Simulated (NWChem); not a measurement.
Species: ethylene glycol (C$_{2}$H$_{6}$O$_{2}$); SMILES OCCO

```xyz
10

O     -0.5854    -1.2983    -0.1735
C      0.6018    -0.6786     0.2661
C      0.5721     0.7317    -0.2799
O     -0.5727     1.4075     0.1481
H     -0.7204    -2.1096     0.3237
H      0.6459    -0.6349     1.3716
H      1.5061    -1.2094    -0.0924
H      1.4554     1.2877     0.0732
H      0.6346     0.6835    -1.3872
H     -1.3008     0.7902    -0.0032
```
Atoms are numbered in this order, from 1.

Results from NWChem. Medium grid unless said otherwise, to which SCAN and Minnesota functionals are sensitive. Structure relaxed at the PBE0/def2-SVP level. B3LYP is NWChem's, with the RPA form of VWN correlation.

Question: Order these by “dipole (D)”, lowest first: PBE0/def2-SVP; M05-2X/def2-SVP; TPSS/def2-SVP; RPBE/def2-SVP.

Answer: RPBE/def2-SVP (2.43), TPSS/def2-SVP (2.49), PBE0/def2-SVP (2.60), M05-2X/def2-SVP (2.70)
